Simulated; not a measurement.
# 1T-SnS2 monolayer: molecular dynamics, part 2 of 2

Purpose: to see how the atoms of the slab or sheet move when hot. The start is relaxed first. Runs: 70 steps of 2 fs under a Nosé-Hoover thermostat at 700 K; 90 steps of 3 fs under a Langevin thermostat at 1400 K. The slab cell is 2×2, 1 layer thick.

DFT PBE, plane waves, PAW, scalar-relativistic, no spin polarisation. Earlier steps stand in the parts before.

## 7. Run 2

90 steps of 3 fs under a Langevin thermostat at 1400 K, starting from the last frame of an earlier run, with new velocities.

Input file input.yaml:

```yaml
accuracy: low
crystal:
  lattice:
    - [7.4, 0.0, 0.0]
    - [-3.7, 6.408588, 0.0]
    - [0.0, 0.0, 14.9]
  atoms:
    - { symbol: Sn, position: [-0.00535157, 0.00926139, 0.16988423] }
    - { symbol: S, position: [0.30369023, 0.15073285, 0.27286136] }
    - { symbol: S, position: [0.15810584, 0.30009908, 0.06866933] }
    - { symbol: Sn, position: [0.01578496, 0.50843801, 0.16808301] }
    - { symbol: S, position: [0.33367577, 0.630252, 0.2581539] }
    - { symbol: S, position: [0.157434, 0.8211933, 0.06682958] }
    - { symbol: Sn, position: [0.49713707, 0.01611802, 0.16751183] }
    - { symbol: S, position: [0.83301265, 0.16795836, 0.27010062] }
    - { symbol: S, position: [0.67709205, 0.32351682, 0.06372717] }
    - { symbol: Sn, position: [0.51332496, 0.49733728, 0.14874862] }
    - { symbol: S, position: [0.79388515, 0.65375074, 0.25176494] }
    - { symbol: S, position: [0.66573384, 0.8371389, 0.07625354] }
basis:
  ecutwfc: 420.0
kpoints:
  mp_grid: { grid: [2, 2, 1] }
hamiltonian:
  xc: pbe
scf:
  occupations: { method: fermi_dirac, width: 0.02 }
  lower_state_search: "off"
md:
  timestep: 3.0
  n_steps: 90
  ensemble: nvt_langevin
  temperature: 1400.0
  initial_velocities: maxwell_boltzmann
  seed: 545602
  friction: 0.005
```

On the command line:

```
> dft run input.yaml --threads 1 --pin off --max-ram 3072MiB --backend cpu --events-out ev --progress --plain --runs-dir out
```

What it wrote, cut to the lines that bear on the results:

```text
Warning: md: disabling space-group detection — thermal motion breaks the input geometry's symmetry, so no spatial operation reduces the k-mesh or symmetrises the density; time reversal is kept, so that k and −k are solved as one point where they differ and the mesh holds both, and exact [...]
Warning: RAYON_NUM_THREADS=1 ignored (pool sized by the plan → 1); use --threads N
[...]
Pseudopotentials: kind: paw
Pseudopotential: Sn, paw, valence charge 14, recommended cutoff 420 eV (normal), Sn.paw
Pseudopotential: S, paw, valence charge 6, recommended cutoff 420 eV (normal), S.paw
Functional definition: PBE
[...]
Crystal: 12 atoms, lattice volume = 706.611 Å³
Basis set: ecut = 420 eV, 13825 PW (Γ), exchange–correlation on 100×100×200 points (8 copies of the dense FFT grid, shifted against one another)
Bands: 64, of which v1, the nominal top of the filled ones, is band 52 counted from 1 (51 counted from 0)
Symmetry: 1 space group operations
k-points: 4
[...]
SCF iter   1: F=—  HF=-31316.542841 eV  |F-HF|=—  |Δ(HF+E_count)|=         —  Δρ=1.11e-3  dr2=2.04e-2  ethr=1.77e-3  ⟨swp⟩=11.0  Hψ=1445  notcnv=0
[...]
md step     0: t =     0.00 fs  T =  1283.3 K  F+E_penalty+E_count = -31316.54364067 eV  E_kin = 1.990604 eV  (9 SCF iters)
[...]
md step     2: t =     6.00 fs  T =  1243.5 K  F+E_penalty+E_count = -31316.55305118 eV  E_kin = 1.928753 eV  (9 SCF iters)
[...]
md step     4: t =    12.00 fs  T =  1090.2 K  F+E_penalty+E_count = -31316.57778729 eV  E_kin = 1.691025 eV  (9 SCF iters)
[...]
md step     6: t =    18.00 fs  T =  1127.5 K  F+E_penalty+E_count = -31316.59899453 eV  E_kin = 1.748870 eV  (6 SCF iters)
[...]
md step     8: t =    24.00 fs  T =  1108.7 K  F+E_penalty+E_count = -31316.58604609 eV  E_kin = 1.719654 eV  (7 SCF iters)
md step     9: t =    27.00 fs  T =   973.9 K  F+E_penalty+E_count = -31316.55036079 eV  E_kin = 1.510688 eV  (7 SCF iters)
md step    10: t =    30.00 fs  T =  1050.2 K  F+E_penalty+E_count = -31316.49171056 eV  E_kin = 1.628986 eV  (9 SCF iters)
```

## 8. The log goes on: dynamics from the last frame of the run before

The log, continued, cut to the lines that bear on the results:

```text
md step    11: t =    33.00 fs  T =  1051.6 K  F+E_penalty+E_count = -31316.42125757 eV  E_kin = 1.631227 eV  (6 SCF iters)
[...]
md step    27: t =    81.00 fs  T =   822.5 K  F+E_penalty+E_count = -31315.27780703 eV  E_kin = 1.275854 eV  (7 SCF iters)
[...]
md step    43: t =   129.00 fs  T =  1114.1 K  F+E_penalty+E_count = -31315.60674718 eV  E_kin = 1.728033 eV  (7 SCF iters)
[...]
md step    59: t =   177.00 fs  T =  1434.3 K  F+E_penalty+E_count = -31315.98965324 eV  E_kin = 2.224761 eV  (7 SCF iters)
[...]
md step    89: t =   267.00 fs  T =  1230.7 K  F+E_penalty+E_count = -31315.38108085 eV  E_kin = 1.908972 eV  (6 SCF iters)
[...]
md step    90: t =   270.00 fs  T =  1421.3 K  F+E_penalty+E_count = -31315.47482469 eV  E_kin = 2.204587 eV  (9 SCF iters)
SCF converged after 9 iterations
Free energy (F): -31315.474825 eV
[...]
E sigma→0 (E₀):  -31315.474825 eV
Fermi energy:    -0.699751 eV
[...]
--- Forces (eV/Å), atoms counted from 1 ---
  atom   1  Sn    -0.92373287    -0.94329957    -0.62887536
  atom   2  S      0.13976493     1.11936857     1.43429675
  atom   3  S     -0.05667533     0.09549333    -0.27360820
  atom   4  Sn     0.47704253     0.45978814     1.39843443
  atom   5  S     -1.56240096     0.07698400     1.30198663
  atom   6  S     -0.30455286    -0.85235909    -0.04508545
  atom   7  Sn     1.33744280     0.21557944    -0.13717532
  atom   8  S      0.05733522     0.14325600    -0.59840485
[...]
--- MD trajectory: 90 steps, t = 0.0 → 270.0 fs ---
  final state: T = 1421.3 K   F+E_penalty+E_count = -31315.47482469 eV   E_kin = 2.204587 eV
```

Wall time 12 min (1 thread of Arm Neoverse V2, shared host); peak memory 0.86 GiB.

## 9. The trajectory

The trajectory, every 5 steps (energies from step 0); msd is the mean square displacement from the start, the centre of mass held:

| time (fs) | T (K) | potential energy change (meV/atom) | msd Sn (Å²) | msd S (Å²) |
| --- | --- | --- | --- | --- |
| 0.0 | 1283 | 0.0 | 0.000 | 0.000 |
| 15.0 | 1107 | -4.0 | 0.005 | 0.020 |
| 30.0 | 1050 | 4.3 | 0.018 | 0.068 |
| 45.0 | 957 | 32.5 | 0.040 | 0.120 |
| 60.0 | 1027 | 55.6 | 0.068 | 0.156 |
| 75.0 | 893 | 88.0 | 0.097 | 0.167 |
| 90.0 | 871 | 131.9 | 0.118 | 0.161 |
| 105.0 | 778 | 128.5 | 0.128 | 0.149 |
| 120.0 | 1354 | 69.2 | 0.122 | 0.148 |
| 135.0 | 1056 | 97.8 | 0.126 | 0.165 |
| 150.0 | 853 | 118.1 | 0.133 | 0.164 |
| 165.0 | 1033 | 72.9 | 0.143 | 0.141 |
| 180.0 | 1286 | 44.2 | 0.169 | 0.118 |
| 195.0 | 957 | 78.6 | 0.196 | 0.116 |
| 210.0 | 898 | 125.9 | 0.224 | 0.140 |
| 225.0 | 1021 | 99.5 | 0.217 | 0.178 |
| 240.0 | 987 | 112.1 | 0.200 | 0.205 |
| 255.0 | 1025 | 116.9 | 0.186 | 0.196 |
| 270.0 | 1421 | 89.1 | 0.169 | 0.163 |

time (fs), T (K) and a bar:
```
      0.0       1283 #######################
     12.0       1090 ###############
     24.0       1109 ###############
     36.0        964 #########
     48.0        913 #######
     60.0       1027 ############
     69.0       1009 ###########
     81.0        823 ##
     93.0        768 
    105.0        778 
    117.0       1340 ##########################
    129.0       1114 ################
    141.0        878 #####
    153.0        828 ###
    165.0       1033 ############
    177.0       1434 ##############################
    189.0       1273 #######################
    201.0        979 ##########
    210.0        898 ######
    222.0       1117 ################
    234.0        931 #######
    246.0        853 ####
    258.0       1100 ###############
    270.0       1421 #############################
```

## 10. Positions and forces

Extended XYZ, with forces in eV/Å:

```xyz
12
Lattice="7.400 0.000 0.000 -3.700 6.409 0.000 0.000 0.000 14.900" Properties=species:S:1:pos:R:3:forces:R:3 pbc="T T T" time_fs=33.0 T=1052 dE=0.1224
Sn   -0.159    0.028    2.726    0.475   -1.064   -0.685
S     1.811    1.044    3.857   -0.233    0.497    0.857
S    -0.035    2.249    0.973    0.680   -0.941   -0.886
Sn   -1.657    3.209    2.455   -1.971    0.677    0.298
S     0.192    4.259    3.752   -0.150   -0.168    1.321
S    -2.060    5.439    1.052    0.155   -0.287    0.414
Sn    3.594   -0.014    2.559    0.193    0.413   -0.932
S     5.525    1.183    4.112    0.121   -0.374   -0.238
S     3.970    1.995    0.901   -0.794    0.297    0.222
Sn    1.964    3.205    2.115    0.559    0.128    0.190
S     3.624    3.814    3.945    0.188    1.254   -0.457
S     1.737    5.548    1.012    0.777   -0.432   -0.103
12
Lattice="7.400 0.000 0.000 -3.700 6.409 0.000 0.000 0.000 14.900" Properties=species:S:1:pos:R:3:forces:R:3 pbc="T T T" time_fs=66.0 T=1006 dE=0.7937
Sn   -0.292   -0.039    2.917    2.584   -1.429   -0.974
S     1.896    1.308    3.944   -0.338   -0.303   -0.650
S     0.022    2.252    0.703   -0.021    0.393    0.992
Sn   -1.676    3.188    2.412   -0.365    0.247   -0.300
S     0.076    4.324    3.974    0.138   -0.651   -0.347
S    -2.180    5.562    1.240    0.438   -0.471   -0.578
Sn    3.553   -0.151    2.529    0.014    1.334   -0.238
S     5.548    1.086    4.178   -1.002    0.666    0.246
S     3.944    2.105    0.796   -0.300   -0.093    0.558
Sn    2.003    3.122    2.015   -0.068    0.267    0.625
S     3.878    3.915    3.975   -1.019    0.970   -0.424
S     1.835    5.667    0.921   -0.061   -0.929    1.089
12
Lattice="7.400 0.000 0.000 -3.700 6.409 0.000 0.000 0.000 14.900" Properties=species:S:1:pos:R:3:forces:R:3 pbc="T T T" time_fs=102.0 T=717 dE=1.6636
Sn   -0.273   -0.102    3.081    0.715    2.370   -0.908
S     1.755    1.462    3.976    0.368   -0.786   -1.111
S     0.029    2.206    0.693   -0.377    0.092    0.293
Sn   -1.726    3.216    2.308    0.840    0.453    1.564
S     0.024    4.145    4.058   -0.609    0.484   -1.659
S    -2.087    5.489    1.262    0.122    0.284   -1.463
Sn    3.515   -0.111    2.451    1.168    0.092    2.020
S     5.422    0.956    4.388   -0.627    0.457   -1.147
S     3.912    2.339    0.835    0.244   -1.479   -0.778
Sn    1.945    3.049    1.962   -1.180    0.971    1.895
S     3.800    4.251    3.862    0.151   -3.247    1.739
S     1.983    5.477    1.162   -0.814    0.310   -0.444
12
Lattice="7.400 0.000 0.000 -3.700 6.409 0.000 0.000 0.000 14.900" Properties=species:S:1:pos:R:3:forces:R:3 pbc="T T T" time_fs=135.0 T=1056 dE=1.1740
Sn   -0.177   -0.035    3.127   -0.375   -1.833   -0.320
S     1.735    1.402    3.797   -0.143   -1.486    1.995
S    -0.078    2.291    0.771    0.241   -0.880   -0.695
Sn   -1.686    3.264    2.234   -2.632    0.711   -0.023
S    -0.058    4.269    3.681    0.323   -1.168    2.282
S    -1.900    5.559    1.002   -0.135   -0.199    0.550
Sn    3.582   -0.072    2.555    0.829    1.403   -1.421
S     5.221    0.951    4.291    0.534    0.097   -0.700
S     3.816    2.183    0.813   -0.027   -0.567    0.514
Sn    1.810    3.022    2.112    1.120    2.003   -0.758
S     3.665    3.865    4.053    0.604    1.089   -0.627
S     2.082    5.379    1.309   -0.340    0.829   -0.797
12
Lattice="7.400 0.000 0.000 -3.700 6.409 0.000 0.000 0.000 14.900" Properties=species:S:1:pos:R:3:forces:R:3 pbc="T T T" time_fs=168.0 T=1119 dE=0.7719
Sn   -0.184   -0.047    3.178   -0.900   -2.478   -1.458
S     1.722    1.071    3.930    0.677    0.562    0.982
S    -0.171    2.261    0.740    0.799   -0.371    0.326
Sn   -1.817    3.353    2.154   -0.712    0.376    0.296
S     0.056    4.139    3.784   -0.552    0.077    0.273
S    -1.808    5.571    0.889   -0.224   -0.552    0.867
Sn    3.633    0.020    2.529    0.074   -1.449   -1.162
S     5.263    1.098    3.975    0.498    0.749    1.280
S     3.721    1.879    0.837   -0.296    1.148    0.390
Sn    1.774    3.050    2.204    0.209    0.870   -0.360
S     3.682    3.774    4.140    0.176    1.295   -1.322
S     2.090    5.460    1.245    0.250   -0.226   -0.111
12
Lattice="7.400 0.000 0.000 -3.700 6.409 0.000 0.000 0.000 14.900" Properties=species:S:1:pos:R:3:forces:R:3 pbc="T T T" time_fs=204.0 T=925 dE=1.3810
Sn   -0.240   -0.232    3.158    0.406    3.687   -1.142
S     1.811    0.889    4.160    0.008    0.140   -1.212
S    -0.167    2.101    0.890    0.278    0.456    0.120
Sn   -2.032    3.403    2.015    1.341   -2.162    0.357
S     0.225    4.202    4.037    0.259    0.607   -1.607
S    -1.886    5.432    0.917    0.284    1.229   -0.425
Sn    3.757    0.015    2.425   -0.489   -0.862    1.296
S     5.474    1.460    3.958   -0.401   -0.902   -0.208
S     3.496    1.879    0.743    0.205    1.111    0.446
Sn    1.742    3.115    2.177   -1.057    0.175    0.750
S     3.826    4.067    3.843   -0.332   -2.639    1.471
S     2.156    5.629    1.089   -0.503   -0.840    0.154
12
Lattice="7.400 0.000 0.000 -3.700 6.409 0.000 0.000 0.000 14.900" Properties=species:S:1:pos:R:3:forces:R:3 pbc="T T T" time_fs=237.0 T=922 dE=1.2999
Sn   -0.229   -0.147    3.064    0.641    0.275    0.149
S     1.869    0.837    4.008    0.011    0.307   -0.526
S    -0.154    2.070    1.103   -0.396   -0.417   -1.069
Sn   -2.118    3.273    1.971    0.092    0.589    0.320
S     0.394    4.432    3.932    0.020   -0.597   -0.164
S    -1.977    5.485    0.742    0.831   -0.518    1.154
Sn    3.748   -0.106    2.447   -1.151    0.811   -0.211
S     5.493    1.550    4.029    0.081   -1.580   -0.799
S     3.326    2.232    0.747    1.343   -1.009   -0.592
Sn    1.669    3.237    2.098   -0.070    0.725    2.140
S     3.853    3.837    3.961   -0.678    1.310   -0.653
S     2.131    5.552    1.001   -0.724    0.104    0.252
12
Lattice="7.400 0.000 0.000 -3.700 6.409 0.000 0.000 0.000 14.900" Properties=species:S:1:pos:R:3:forces:R:3 pbc="T T T" time_fs=270.0 T=1421 dE=1.0688
Sn   -0.140   -0.047    2.928   -0.924   -0.943   -0.629
S     1.843    0.888    3.797    0.140    1.119    1.434
S    -0.136    2.045    1.044   -0.057    0.096   -0.274
Sn   -2.145    3.197    1.947    0.477    0.460    1.398
S     0.508    4.357    3.897   -1.562    0.077    1.302
S    -1.838    5.515    0.865   -0.305   -0.852   -0.045
Sn    3.558   -0.146    2.464    1.337    0.216   -0.137
S     5.356    1.113    3.998    0.057    0.143   -0.598
S     3.458    2.315    0.657   -0.467   -0.773   -0.140
Sn    1.694    3.396    2.156    1.099   -1.558   -0.187
S     3.750    3.808    4.028    0.352    1.227   -1.671
S     2.009    5.502    1.001   -0.148    0.789   -0.453
```

Reading of run 2. Against a set 1400 K the second half averages 1033 K with a spread of 162 K (in equilibrium 12 atoms would scatter by about 330 K, over a far longer run); 97 meV/atom has gone into potential energy, and a thermostat that acts over some 200 fs has not made it up in 270 fs. The farthest move is 0.70 Å, against a mean nearest distance of 2.5 Å at the start: no atom has changed site so far.

## 11. Results

This closing draws on all 2 parts.

| quantity | value |
| --- | --- |
| relaxation of the start | 1 moves, 0.027 eV lower |
| run 1: length | 70 steps of 2 fs |
| run 1: temperature, first and last step | 700 and 510 K |
| run 1: temperature, second half | mean 512 K, from 344 to 655 K |
| run 1: potential energy, second half | +70 meV/atom from this run's first step |
| run 1: largest change of the conserved energy | 0.18 meV/atom |
| run 1: mean square displacement, second half | S 0.035, Sn 0.024 Å² |
| run 2: length | 90 steps of 3 fs |
| run 2: temperature, first and last step | 1283 and 1421 K |
| run 2: temperature, second half | mean 1033 K, from 827 to 1434 K |
| run 2: potential energy, second half | +97 meV/atom from this run's first step |
| run 2: mean square displacement, second half | Sn 0.179, S 0.158 Å² |

What this shows: Mean temperatures of the second halves: 512 K, 1033 K. In the last run: the farthest move is 0.70 Å, against a mean nearest distance of 2.5 Å at the start: no atom has changed site so far. A run of 270 fs with 12 atoms shows the motion but fixes no equilibrium value. Accuracy level and mesh were kept low to afford the steps.
